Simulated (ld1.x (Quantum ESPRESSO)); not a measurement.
**Pseudopotential generation for chlorine: PAW, LDA (PZ)**

Do these settings give a usable potential? It is generated, then checked for transferability, scattering, ghosts and hardness.

Method: ld1.x (Quantum ESPRESSO) 7.5, LDA (PZ), non-relativistic.

## 1. Settings

Typed settings, in words:

```json
{"element": "chlorine (Cl, Z = 17)", "type": "PAW", "frozen core": "[Ne]", "valence charge": "7", "reference configuration": "3s2 3p4.5 (charge +0.5)", "partial waves": "3s (bound): rcut 1.05, rcutus 1.10 bohr; 3s channel at -1 Ry: rcut 1.05, rcutus 1.10 bohr; 3p (bound): rcut 1.20, rcutus 1.60 bohr; 3p channel at 1.9 Ry: rcut 1.20, rcutus 1.60 bohr; 3d channel at 0.1 Ry: rcut 1.00, rcutus 1.35 bohr", "local potential": "all-electron potential smoothed inside 1.25 bohr (lloc = -1)", "core correction": "Bessel-smoothed model core, default radius (core density twice the valence density)", "augmentation charge": "PSQ, inside the norm-conserving radii"}
```

## 2. Generating the potential

The input, Cl.in:

```
 &input
   title='Cl', zed=17., rel=0, dft='PZ', iswitch=3,
   config='[Ne] 3s2 3p4.5 3d-2',
   nld=3, rlderiv=1.75, eminld=-4.0, emaxld=5.0, deld=0.02
 /
 &inputp
   pseudotype=3, lpaw=.true., tm=.true., lloc=-1, rcloc=1.25,
   nlcc=.true., new_core_ps=.true.,
   which_augfun='PSQ', rmatch_augfun_nc=.true.,
   file_pseudopw='Cl.UPF', file_wfcaegen='ae.wfc', file_wfcncgen='nc.wfc', file_beta='beta', file_chi='chi', file_wfcusgen='us.wfc'
 /
5
3S  1  0   2.00   0.00  1.05  1.10  0.0
3S  1  0   0.00  -1.00  1.05  1.10  0.0
3P  2  1   4.50   0.00  1.20  1.60  0.0
3P  2  1   0.00   1.90  1.20  1.60  0.0
3D  3  2  -2.00   0.10  1.00  1.35  0.0
 &test
   configts(1)='3s2 3p4.5'
 /
```

Launch:

```
$ ld1.x < Cl.in > Cl.out
```

The output, Cl.out (without the banner and most projector matrices):

```text
     Program LD1 v.7.5

     !!!!!!!!!!!!!!!!!!! WARNING !!!!!!!!!!!!!!!!!!!!!!!
     Message from routine ld1_readin:
     US requires at least two energies per channel 3D
     !!!!!!!!!!!!!!!!!!!!!!!!!!!!!!!!!!!!!!!!!!!!!!!!!!!
     --------------------------- All-electron run ----------------------------

     Cl

     atomic number is 17.00
     dft =PZ   lsd =0 sic =0 latt =0  beta=0.20 tr2=1.0E-14
     Exchange-correlation= PZ
                           (   1   1   0   0   0   0   0)
     mesh =1157 r(mesh) = 101.16842 a.u. xmin = -7.00 dx = 0.01250
     1 Ry =  13.60569312 eV

     n l     nl                  e(Ry)          e(Ha)          e(eV)
     1 0     1S 1( 2.00)      -201.1964      -100.5982     -2737.4170
     2 0     2S 1( 2.00)       -18.8242        -9.4121      -256.1159
     2 1     2P 1( 6.00)       -14.5293        -7.2646      -197.6811
     3 0     3S 1( 2.00)        -1.9111        -0.9556       -26.0025
     3 1     3P 1( 4.50)        -1.0231        -0.5115       -13.9197

     final scf error:  2.4E-15 reached in  17 iterations

     Etot =    -916.898781 Ry,    -458.449390 Ha,  -12475.043437 eV

     Ekin =     915.123728 Ry,     457.561864 Ha,   12450.892619 eV
     Encl =   -2177.428462 Ry,   -1088.714231 Ha,  -29625.423446 eV
     Eh   =     398.293188 Ry,     199.146594 Ha,    5419.054894 eV
     Exc  =     -52.887236 Ry,     -26.443618 Ha,    -719.567504 eV

     normalization and overlap integrals

     s(1S/1S) =  1.000000  <r> =   0.0917  <r2> =    0.0113  r(max) =   0.0603
     s(2S/2S) =  1.000000  <r> =   0.4481  <r2> =    0.2386  r(max) =   0.3649
     s(2P/2P) =  1.000000  <r> =   0.4083  <r2> =    0.2078  r(max) =   0.3025
     s(3S/3S) =  1.000000  <r> =   1.5197  <r2> =    2.6829  r(max) =   1.2735
     s(3P/3P) =  1.000000  <r> =   1.7701  <r2> =    3.7377  r(max) =   1.4075

     ------------------------ End of All-electron run ------------------------

     --------------------- Generating PAW atomic setup --------------------

      Generating local potential from pseudized AE potential:
      Matching radius rcloc =   1.2500

      Local pseudo, rcloc= 1.242 Estimated cut-off energy=    15.64 Ry

      Computing core charge for nlcc:

       r > 0.79 : true rho core
      Core charge pseudized with two Bessel functions
      Integrated core pseudo-charge :   5.21
      Wfc-us  3S rcutus= 1.096  Estimated cut-off energy=    34.82 Ry
      Wfc-us  3S rcutus= 1.096  Estimated cut-off energy=    35.92 Ry
      Wfc-us  3P rcutus= 1.595  Estimated cut-off energy=    30.03 Ry
      Wfc-us  3P rcutus= 1.595  Estimated cut-off energy=    40.46 Ry
      Wfc-us  3D rcutus= 1.339  Estimated cut-off energy=    60.30 Ry

     Required augmentation: PSQ   radius:    1.600000

     Q pseudized with Bessel functions
     Expected ecutrho=     522.7458 due to l1=  2   l2=  2

     Estimated PAW energy =  -75.834886 Ryd

     The PAW screened D coefficients
     0.99320     1.08394     0.00000     0.00000     0.00000
     1.08394     1.18112     0.00000     0.00000     0.00000
     0.00000     0.00000     0.85976     0.80034     0.00000
     0.00000     0.00000     0.80034     0.77487     0.00000
     0.00000     0.00000     0.00000     0.00000    -0.18029

     The PAW descreened D coefficients (US)
     1.46973     1.54338     0.00000     0.00000     0.00000
     1.54338     1.62044     0.00000     0.00000     0.00000
     0.00000     0.00000     0.48125     0.40175     0.00000
     0.00000     0.00000     0.40175     0.35263     0.00000
     0.00000     0.00000     0.00000     0.00000     0.05470

     ------------------- End of pseudopotential generation -------------------

     [... the all-electron block is printed once more ...]


     Computing logarithmic derivative in   1.75165
     Computing logarithmic derivative in   1.75165
     Computing the partial wave expansion
     R is outside the sphere for l=    0 j= 0.00
     R is outside the sphere for l=    0 j= 0.00
     R is outside the sphere for l=    1 j= 0.00
     R is outside the sphere for l=    1 j= 0.00
     R is outside the sphere for l=    2 j= 0.00

     ---------------------- Testing the pseudopotential ----------------------

     Cl

     atomic number is 17.00   valence charge is  7.00
     dft = SLA  PZ   NOGX NOGC   lsd =0 sic =0 latt =0  beta=0.20 tr2=1.0E-14
     mesh =1157 r(mesh) = 101.16842 xmin = -7.00 dx = 0.01250

     n l     nl             e AE (Ry)        e PS (Ry)    De AE-PS (Ry)
     1 0     3S   1( 2.00)       -1.91115       -1.91115        0.00000
     2 1     3P   1( 4.50)       -1.02308       -1.02308       -0.00000

     eps = 1.9E-17  iter =  3

     Etot =    -916.898781 Ry,    -458.449390 Ha,  -12475.043437 eV
     Etotps =   -75.834886 Ry,     -37.917443 Ha,   -1031.786193 eV

     Ekin =      37.989859 Ry,      18.994929 Ha,     516.878362 eV
     Encl =     -83.579012 Ry,     -41.789506 Ha,   -1137.150389 eV
     Ehrt =      22.641503 Ry,      11.320751 Ha,     308.053338 eV
     Ecxc =     -52.887236 Ry,     -26.443618 Ha,    -719.567504 eV
     (Ecc =     -12.387031 Ry,      -6.193515 Ha,    -168.534140 eV)

     ---------------------- End of pseudopotential test ----------------------
```

Run time: 1.4 s. Hardware: 1 thread, shared host. This counts the later configuration tests of the new file too.

Partial waves on a coarse radial grid (AE all-electron, PS pseudo):

| r (bohr) | 3s AE | 3s PS | 3p AE | 3p PS |
| --- | --- | --- | --- | --- |
| 0.080 | 0.1740 | 0.0073 | -0.1518 | 0.0093 |
| 0.160 | -0.1646 | 0.0201 | -0.3205 | 0.0367 |
| 0.240 | -0.3956 | 0.0432 | -0.3776 | 0.0805 |
| 0.320 | -0.4431 | 0.0803 | -0.3353 | 0.1384 |
| 0.400 | -0.3550 | 0.1334 | -0.2296 | 0.2072 |
| 0.480 | -0.1907 | 0.2026 | -0.0917 | 0.2832 |
| 0.560 | 0.0041 | 0.2861 | 0.0563 | 0.3625 |
| 0.640 | 0.1995 | 0.3802 | 0.2003 | 0.4415 |
| 0.720 | 0.3779 | 0.4799 | 0.3320 | 0.5167 |
| 0.800 | 0.5305 | 0.5794 | 0.4473 | 0.5854 |
| 0.880 | 0.6542 | 0.6724 | 0.5443 | 0.6453 |
| 0.960 | 0.7490 | 0.7533 | 0.6233 | 0.6952 |
| 1.040 | 0.8171 | 0.8174 | 0.6850 | 0.7345 |
| 1.120 | 0.8613 | 0.8613 | 0.7310 | 0.7634 |
| 1.200 | 0.8851 | 0.8851 | 0.7629 | 0.7827 |
| 1.280 | 0.8919 | 0.8919 | 0.7827 | 0.7934 |
| 1.360 | 0.8850 | 0.8850 | 0.7921 | 0.7969 |
| 1.440 | 0.8672 | 0.8672 | 0.7928 | 0.7942 |
| 1.520 | 0.8412 | 0.8412 | 0.7863 | 0.7865 |
| 1.600 | 0.8090 | 0.8090 | 0.7740 | 0.7740 |
| 1.680 | 0.7726 | 0.7726 | 0.7571 | 0.7571 |
| 1.760 | 0.7334 | 0.7334 | 0.7366 | 0.7366 |
| 1.840 | 0.6926 | 0.6926 | 0.7134 | 0.7134 |
| 1.920 | 0.6511 | 0.6511 | 0.6882 | 0.6882 |
| 2.000 | 0.6098 | 0.6098 | 0.6616 | 0.6616 |
| 2.080 | 0.5692 | 0.5692 | 0.6341 | 0.6341 |

## 3. Configuration tests

The input, Cl.test.in:

```
 &input
   title='Cl', zed=17., rel=0, dft='PZ', iswitch=2,
   config='[Ne] 3s2 3p4.5 3d-2'
 /
 &test
   file_pseudo='Cl.UPF', nconf=10,
   configts(1)='3s2 3p4.5',
   configts(2)='3s2 3p5',
   configts(3)='3s2 3p4',
   configts(4)='3s2 3p3',
   configts(5)='3s1 3p5',
   configts(6)='3s2 3p2',
   configts(7)='3s2 3p1',
   configts(8)='3s2 3p5.3',
   configts(9)='3s2 3p4.5', lsdts(9)=1,
   configts(10)='3s2 3p5', lsdts(10)=1
 /
```

Launch:

```
$ ld1.x < Cl.test.in > Cl.test.out
```

Cl.test.out, the pseudopotential blocks:

```text
     ---------------------- Testing the pseudopotential ----------------------

     Cl

     atomic number is 17.00   valence charge is  7.00
     dft =SLA  PZ   NOGX NOGC   lsd =0 sic =0 latt =0  beta=0.20 tr2=1.0E-14
     mesh =1157 r(mesh) = 101.16842 xmin = -7.00 dx = 0.01250

     n l     nl             e AE (Ry)        e PS (Ry)    De AE-PS (Ry)
     1 0     3S   1( 2.00)       -1.91115       -1.91115        0.00000
     2 1     3P   1( 4.50)       -1.02308       -1.02308       -0.00000

     eps = 1.8E-17  iter =  3

     Etot =    -916.898781 Ry,    -458.449390 Ha,  -12475.043437 eV
     Etotps =   -75.834886 Ry,     -37.917443 Ha,   -1031.786193 eV

     Ekin =      37.989859 Ry,      18.994929 Ha,     516.878362 eV
     Encl =     -83.579012 Ry,     -41.789506 Ha,   -1137.150389 eV
     Ehrt =      22.641503 Ry,      11.320751 Ha,     308.053338 eV
     Ecxc =     -52.887236 Ry,     -26.443618 Ha,    -719.567504 eV
     (Ecc =     -12.387031 Ry,      -6.193515 Ha,    -168.534140 eV)

     ---------------------- End of pseudopotential test ----------------------

     ---------------------- Testing the pseudopotential ----------------------

     Cl

     [...]
     n l     nl             e AE (Ry)        e PS (Ry)    De AE-PS (Ry)
     1 0     3S   1( 2.00)       -1.50882       -1.50879       -0.00003
     2 1     3P   1( 5.00)       -0.64087       -0.64085       -0.00002

     eps = 4.2E-16  iter =  9

     Etot =    -917.313432 Ry,    -458.656716 Ha,  -12480.685051 eV
     Etotps =   -76.249532 Ry,     -38.124766 Ha,   -1037.427736 eV
     dEtot_ae =      -0.414651 Ry
     dEtot_ps =      -0.414646 Ry,   Delta E=      -0.000005 Ry

     [...]
     ---------------------- End of pseudopotential test ----------------------

     ---------------------- Testing the pseudopotential ----------------------

     Cl

     [...]
     n l     nl             e AE (Ry)        e PS (Ry)    De AE-PS (Ry)
     1 0     3S   1( 2.00)       -2.34336       -2.34346        0.00010
     2 1     3P   1( 4.00)       -1.43501       -1.43510        0.00009

     eps = 2.8E-16  iter =  9

     Etot =    -916.285421 Ry,    -458.142710 Ha,  -12466.698249 eV
     Etotps =   -75.221508 Ry,     -37.610754 Ha,   -1023.440758 eV
     dEtot_ae =       0.613360 Ry
     dEtot_ps =       0.613378 Ry,   Delta E=      -0.000018 Ry

     [...]
     ---------------------- End of pseudopotential test ----------------------

     ---------------------- Testing the pseudopotential ----------------------

     Cl

     [...]
     n l     nl             e AE (Ry)        e PS (Ry)    De AE-PS (Ry)
     1 0     3S   1( 2.00)       -3.28325       -3.28398        0.00072
     2 1     3P   1( 3.00)       -2.33522       -2.33594        0.00072

     eps = 1.0E-15  iter = 11

     Etot =    -914.408261 Ry,    -457.204131 Ha,  -12441.158194 eV
     Etotps =   -73.344008 Ry,     -36.672004 Ha,    -997.896060 eV
     dEtot_ae =       2.490519 Ry
     dEtot_ps =       2.490879 Ry,   Delta E=      -0.000359 Ry

     [...]
     ---------------------- End of pseudopotential test ----------------------

     ---------------------- Testing the pseudopotential ----------------------

     Cl

     [...]
     n l     nl             e AE (Ry)        e PS (Ry)    De AE-PS (Ry)
     1 0     3S   1( 1.00)       -2.38885       -2.38895        0.00010
     2 1     3P   1( 5.00)       -1.47443       -1.47453        0.00010

     eps = 9.3E-15  iter =  7

     Etot =    -915.374013 Ry,    -457.687007 Ha,  -12454.297920 eV
     Etotps =   -74.310090 Ry,     -37.155045 Ha,   -1011.040286 eV
     dEtot_ae =       1.524767 Ry
     dEtot_ps =       1.524796 Ry,   Delta E=      -0.000029 Ry

     [...]
     ---------------------- End of pseudopotential test ----------------------

     ---------------------- Testing the pseudopotential ----------------------

     Cl

     [...]
     n l     nl             e AE (Ry)        e PS (Ry)    De AE-PS (Ry)
     1 0     3S   1( 2.00)       -4.30853       -4.31095        0.00242
     2 1     3P   1( 2.00)       -3.32323       -3.32580        0.00257

     eps = 5.5E-15  iter = 11

     Etot =    -911.585800 Ry,    -455.792900 Ha,  -12402.756656 eV
     Etotps =   -70.520043 Ry,     -35.260021 Ha,    -959.474063 eV
     dEtot_ae =       5.312980 Ry
     dEtot_ps =       5.314844 Ry,   Delta E=      -0.001863 Ry

     [...]
     ---------------------- End of pseudopotential test ----------------------

     ---------------------- Testing the pseudopotential ----------------------

     Cl

     [...]
     n l     nl             e AE (Ry)        e PS (Ry)    De AE-PS (Ry)
     1 0     3S   1( 2.00)       -5.40553       -5.41171        0.00618  !
     2 1     3P   1( 1.00)       -4.38627       -4.39308        0.00681  !

     eps = 6.9E-16  iter =  7

     Etot =    -907.736818 Ry,    -453.868409 Ha,  -12350.388578 eV
     Etotps =   -66.666638 Ry,     -33.333319 Ha,    -907.045824 eV
     dEtot_ae =       9.161963 Ry
     dEtot_ps =       9.168248 Ry,   Delta E=      -0.006285 Ry

     [...]
     ---------------------- End of pseudopotential test ----------------------

     ---------------------- Testing the pseudopotential ----------------------

     Cl

     [...]
     n l     nl             e AE (Ry)        e PS (Ry)    De AE-PS (Ry)
     1 0     3S   1( 2.00)       -1.28415       -1.28412       -0.00003
     2 1     3P   1( 5.30)       -0.42796       -0.42794       -0.00001

     eps = 5.1E-15  iter =  9

     Etot =    -917.473419 Ry,    -458.736710 Ha,  -12482.861792 eV
     Etotps =   -76.409513 Ry,     -38.204756 Ha,   -1039.604380 eV
     dEtot_ae =      -0.574638 Ry
     dEtot_ps =      -0.574626 Ry,   Delta E=      -0.000012 Ry

     [...]
     ---------------------- End of pseudopotential test ----------------------

     ---------------------- Testing the pseudopotential ----------------------

     Cl

     [...]
     n l     nl             e AE (Ry)        e PS (Ry)    De AE-PS (Ry)
     1 0     3S   1( 1.00)       -1.95441       -1.95439       -0.00002
     2 1     3P   1( 3.00)       -1.06235       -1.06233       -0.00002
     1 0     3S   2( 1.00)       -1.85552       -1.85558        0.00006
     2 1     3P   2( 1.50)       -0.97295       -0.97299        0.00004

     eps = 7.8E-15  iter =  6

     Etot =    -916.932186 Ry,    -458.466093 Ha,  -12475.497938 eV
     Etotps =   -75.868270 Ry,     -37.934135 Ha,   -1032.240393 eV
     dEtot_ae =      -0.033405 Ry
     dEtot_ps =      -0.033383 Ry,   Delta E=      -0.000022 Ry

     [...]
     ---------------------- End of pseudopotential test ----------------------

     ---------------------- Testing the pseudopotential ----------------------

     Cl

     [...]
     n l     nl             e AE (Ry)        e PS (Ry)    De AE-PS (Ry)
     1 0     3S   1( 1.00)       -1.53708       -1.53704       -0.00005
     2 1     3P   1( 3.00)       -0.66603       -0.66600       -0.00003
     1 0     3S   2( 1.00)       -1.47537       -1.47536       -0.00000
     2 1     3P   2( 2.00)       -0.61129       -0.61130        0.00000

     eps = 1.8E-16  iter =  9

     Etot =    -917.327100 Ry,    -458.663550 Ha,  -12480.871017 eV
     Etotps =   -76.263193 Ry,     -38.131596 Ha,   -1037.613594 eV
     dEtot_ae =      -0.428319 Ry
     dEtot_ps =      -0.428306 Ry,   Delta E=      -0.000013 Ry

     [...]
     ---------------------- End of pseudopotential test ----------------------
```

The tests as a table, with energies relative to 3s2 3p4.5. Spin-polarised rows fill open shells by Hund's rule and count from the unpolarised reference.

| valence configuration | charge | ΔE all-electron (eV) | error AE − PS (meV) |
| --- | --- | --- | --- |
| 3s2 3p5 | 0 | -5.642 | -0.1 |
| 3s2 3p4 | +1 | 8.345 | -0.2 |
| 3s2 3p3 | +2 | 33.885 | -4.9 |
| 3s1 3p5 | +1 | 20.746 | -0.4 |
| 3s2 3p2 | +3 | 72.287 | -25 |
| 3s2 3p1 | +4 | 124.655 | -86 |
| 3s2 3p5.3 | -0.3 | -7.818 | -0.2 |
| 3s2 3p4.5 (spin-polarised) | +0.5 | -0.454 | -0.3 |
| 3s2 3p5 (spin-polarised) | 0 | -5.828 | -0.2 |

## 4. Logarithmic derivatives

Taken from the files of the generation run. The phase is arctan(r·u′/u) with u = r·R, unwrapped, with energies in Ry. A pole is an energy at which the radial function vanishes at the test radius. The pseudo phase is shifted by a multiple of π to meet the all-electron one at the reference energy. Levels narrower than the energy grid can be missing from the poles. The last column is the largest difference on the grid between −1 and +1 Ry.

| channel | radius (bohr) | reference (Ry) | poles AE | poles PS | window around the reference with phases within 0.05 rad (Ry) | largest difference near zero (rad) |
| --- | --- | --- | --- | --- | --- | --- |
| s | 1.75 | -1.91 | 0.56 | 0.56 | the whole range | 0.000 |
| p | 1.75 | -1.02 | 1.82 | 1.82 | the whole range | 0.000 |
| d | 1.75 | 0.10 | 3.15 | 3.21 | the whole range | 0.001 |

Phases (rad) along the scan:

| E (Ry) | d AE | d PS | s AE | s PS |
| --- | --- | --- | --- | --- |
| -4.00 | 1.277 | 1.277 | 1.014 | 1.015 |
| -3.52 | 1.256 | 1.256 | 0.862 | 0.862 |
| -3.04 | 1.231 | 1.231 | 0.571 | 0.571 |
| -2.56 | 1.198 | 1.198 | 0.000 | 0.001 |
| -2.08 | 1.155 | 1.155 | -0.688 | -0.688 |
| -1.60 | 1.095 | 1.096 | -1.095 | -1.095 |
| -1.12 | 1.005 | 1.006 | -1.301 | -1.301 |
| -0.64 | 0.857 | 0.858 | -1.418 | -1.418 |
| -0.16 | 0.581 | 0.581 | -1.494 | -1.494 |
| 0.32 | 0.041 | 0.041 | -1.548 | -1.548 |
| 0.80 | -0.648 | -0.647 | -1.591 | -1.591 |
| 1.28 | -1.081 | -1.078 | -1.626 | -1.626 |
| 1.76 | -1.303 | -1.299 | -1.658 | -1.658 |
| 2.24 | -1.430 | -1.426 | -1.687 | -1.687 |
| 2.72 | -1.514 | -1.509 | -1.716 | -1.716 |
| 3.20 | -1.576 | -1.570 | -1.747 | -1.746 |
| 3.68 | -1.627 | -1.619 | -1.779 | -1.778 |
| 4.16 | -1.673 | -1.662 | -1.817 | -1.815 |
| 4.64 | -1.718 | -1.703 | -1.861 | -1.858 |

## 5. Cutoff and ghost test in a Bessel basis

This step uses the generator's waves and projectors in a separate script. Basis: spherical Bessel functions vanishing at 20 bohr, q² up to the cutoff; potential fixed at the reference.

All-electron valence levels (Ry): 3s -1.9111, 3p -1.0231. The lowest levels of each channel (Ry) by cutoff; the last column sums, over occupied levels, occupation times the distance from the level at 400 Ry. A positive value at high cutoff is not a bound level.

| cutoff (Ry) | s #1 | s #2 | p #1 | d #1 | f #1 | Σ f·Δε (mRy) |
| --- | --- | --- | --- | --- | --- | --- |
| 8 | -1.9303 | -0.2076 | -0.9036 | -0.0282 | 0.0410 | 576.1 |
| 15 | -1.9349 | -0.2081 | -1.0079 | -0.0325 | 0.0410 | 116.0 |
| 25 | -1.9403 | -0.6531 | -1.0222 | -0.0375 | 0.0410 | 62.3 |
| 35 | -3.8752 | -1.9096 | -1.0230 | -0.0403 | 0.0410 | 3.6 |
| 40 | -4.7268 | -1.9103 | -1.0230 | -0.0410 | 0.0410 | 2.2 |
| 55 | -5.4367 | -1.9106 | -1.0231 | -0.0415 | 0.0410 | 1.3 |
| 60 | -5.4759 | -1.9108 | -1.0231 | -0.0415 | 0.0410 | 0.9 |
| 80 | -5.4928 | -1.9111 | -1.0231 | -0.0415 | 0.0410 | 0.3 |
| 400 | -5.5158 | -1.9112 | -1.0231 | -0.0415 | 0.0410 | 0.0 |

The sum stays within 10 mRy from 35 Ry and within 1 mRy from 60 Ry. The sum leaves out empty levels, which can need more. Ghost test: ghost state, bound below the all-electron valence or empty levels of the same l: s at -75.0 eV.

## 6. Outcome

```
                                                quantity                 value
               cutoffs for 10 and 1 mRy, occupied levels       35 Ry and 60 Ry
                                            bound ghosts        s at -75.05 eV
         largest test error (AE − PS), unpolarised tests  -86 meV, for 3s2 3p1
largest phase difference near zero energy, channels read             0.001 rad
         lowest eigenvalue of the overlap (Bessel basis)             0.596 (s)
               density cutoff estimated by the generator                523 Ry
```

What this shows: It has a bound ghost (s), a state that the atom doesn't have, and that rules the file out. The worst unpolarised test, 3s2 3p1, is off by 86 meV on 124.7 eV; by total energies transferability rates as fair. That test lies far up in energy; among those under 40 eV, nearer to bonding, the largest error is 4.9 meV. It counts as soft on the atom at that tolerance, with 35 Ry needed at the looser tolerance. The slowest occupied level is 3s: taken alone it needs 40 Ry to come within 1 mRy, against 25 Ry for 3p. Near zero energy the phases of the channels with partial waves agree within 0.001 rad. These are tests on the free atom; a crystal test is still owed.
